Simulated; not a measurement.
# AsAsAsAs tetrahedron (As₄): geometry optimisation

The task: find the minimum of AsAsAsAs tetrahedron (As₄) nearest to the start.

Method: RHF/def2-SVP; program: unnamed code.

### 1 The system as given

4 atoms, charge 0, spin multiplicity 1.

Atoms are counted from 1 here; the program's logs count them from 0.

Bond lengths: As1–As2 2.386 Å, As1–As3 2.386 Å, As1–As4 2.386 Å, As2–As3 2.386 Å, As2–As4 2.386 Å, As3–As4 2.386 Å. Angles: As2–As1–As3 60.0°, As2–As1–As4 60.0°, As3–As1–As4 60.0°, As1–As2–As3 60.0°, As1–As2–As4 60.0°, As3–As2–As4 60.0°, As1–As3–As2 60.0°, As1–As3–As4 60.0°, As2–As3–As4 60.0°, As1–As4–As2 60.0°, As1–As4–As3 60.0°, As2–As4–As3 60.0°.

Coordinates:

```
atom    x (Å)    y (Å)    z (Å)
 As1   1.3686   0.0357   0.5107
 As2  -0.9308   0.3261   1.0780
 As3  -0.1430   0.9753  -1.0786
 As4  -0.2947  -1.3371  -0.5101
```

### 2 Relaxation

Contents of input.yaml:

```yaml
crystal:
  periodic: [false, false, false]
  atoms:
    - { symbol: As, position_ang: [1.36861, 0.0357, 0.51065] }
    - { symbol: As, position_ang: [-0.93085, 0.32612, 1.07805] }
    - { symbol: As, position_ang: [-0.14303, 0.97528, -1.07858] }
    - { symbol: As, position_ang: [-0.29472, -1.33709, -0.51011] }
basis:
  gaussian: { orbitals: def2-SVP }
hamiltonian:
  xc: hf
output:
  forces: true
relax:
  f_tol: 0.003
  max_steps: 120
```

Started as:

```
> dft run input.yaml --threads 1 --pin off --max-ram 2048MiB --backend cpu --events-out ev --progress --plain --runs-dir out
```

The log of the run, cut to the lines that bear on the results:

```text
Warning: RAYON_NUM_THREADS=1 ignored (pool sized by the plan → 1); use --threads N
[...]
Functional definition: HF
[...]
1310 factors; integrals over basis functions are off by at most 2.9e-4 eV
[...]
mean field -243154.55292882 eV, -8935.7650040584 hartree, gradient 1.9e-5 eV, S^2 0.000000; 0 other end points of the search recorded, 0 dependent functions left out
[...]
reference -243154.55292882 eV, -8935.7650040584 hartree; 66, 66 occupied and 62, 62 virtual orbitals, 1310 factors
relax step   1: F+E_penalty+E_count = -243154.55292882 eV  Δ(F+E_penalty+E_count) = +0.000e0 eV  max|allowed force component| = 1.002e0 eV/Å  Δτ_max = 0.0000 Å  (34 SCF iters, accepted)
[...]
relax step   3: F+E_penalty+E_count = -243154.60342197 eV  Δ(F+E_penalty+E_count) = -1.068e-3 eV  max|allowed force component| = 3.508e-3 eV/Å  Δτ_max = 0.0037 Å  (27 SCF iters, accepted)
[...]
relax step   4: F+E_penalty+E_count = -243154.60342265 eV  Δ(F+E_penalty+E_count) = -6.797e-7 eV  max|allowed force component| = 6.425e-6 eV/Å  Δτ_max = 0.0001 Å  (22 SCF iters, accepted)
1310 factors; integrals over basis functions are off by at most 3.1e-4 eV
[...]
mean field -243154.60342265 eV, -8935.7668596725 hartree, gradient 8.6e-6 eV, S^2 0.000000; 1 other end points of the search recorded, 0 dependent functions left out
[...]
reference -243154.60342265 eV, -8935.7668596725 hartree; 66, 66 occupied and 62, 62 virtual orbitals, 1310 factors
Total energy: -243154.60342265 eV, -8935.7668596725 hartree
Atom 0 at     1.391165     0.036327     0.519104 Å, force     0.000006     0.000000     0.000002 eV/Å
Atom 1 at    -0.946179     0.331498     1.095891 Å, force    -0.000004     0.000001     0.000005 eV/Å
Atom 2 at    -0.145366     0.991388    -1.096420 Å, force    -0.000001     0.000005    -0.000005 eV/Å
Atom 3 at    -0.299610    -1.359203    -0.518564 Å, force    -0.000001    -0.000006    -0.000002 eV/Å
Dipole moment:    -0.000000    -0.000000    -0.000000 e Å
```

It took 35 s on 1 thread of AMD EPYC 7R13 (Zen 3), shared host; peak memory 0.42 GiB.

The steps of the relaxation:

```
step  energy from step 1 (eV)  largest force component (eV/Å)
   1                   0.0000                          1.0020
   2                  -0.0494                          0.1381
   3                  -0.0505                          0.0035
   4                  -0.0505                          0.0000
```

Bonds that changed most:

```
   bond  before (Å)  after (Å)  change (Å)
As2–As3       2.386      2.425      +0.039
As1–As4       2.386      2.425      +0.039
As2–As4       2.386      2.425      +0.039
As3–As4       2.386      2.425      +0.039
As1–As3       2.386      2.425      +0.039
As1–As2       2.386      2.425      +0.039
```

### 3 Results

```
             quantity      value
        energy gained  0.0505 eV
root mean square move    0.024 Å
        dipole moment     0.00 D
```

What this shows: Bond lengths: As1–As2 2.425 Å, As1–As3 2.425 Å, As1–As4 2.425 Å, As2–As3 2.425 Å, As2–As4 2.425 Å, As3–As4 2.425 Å. Angles: As2–As1–As3 60.0°, As2–As1–As4 60.0°, As3–As1–As4 60.0°, As1–As2–As3 60.0°, As1–As2–As4 60.0°, As3–As2–As4 60.0°, As1–As3–As2 60.0°, As1–As3–As4 60.0°, As2–As3–As4 60.0°, As1–As4–As2 60.0°, As1–As4–As3 60.0°, As2–As4–As3 60.0°. No frequencies were computed here.
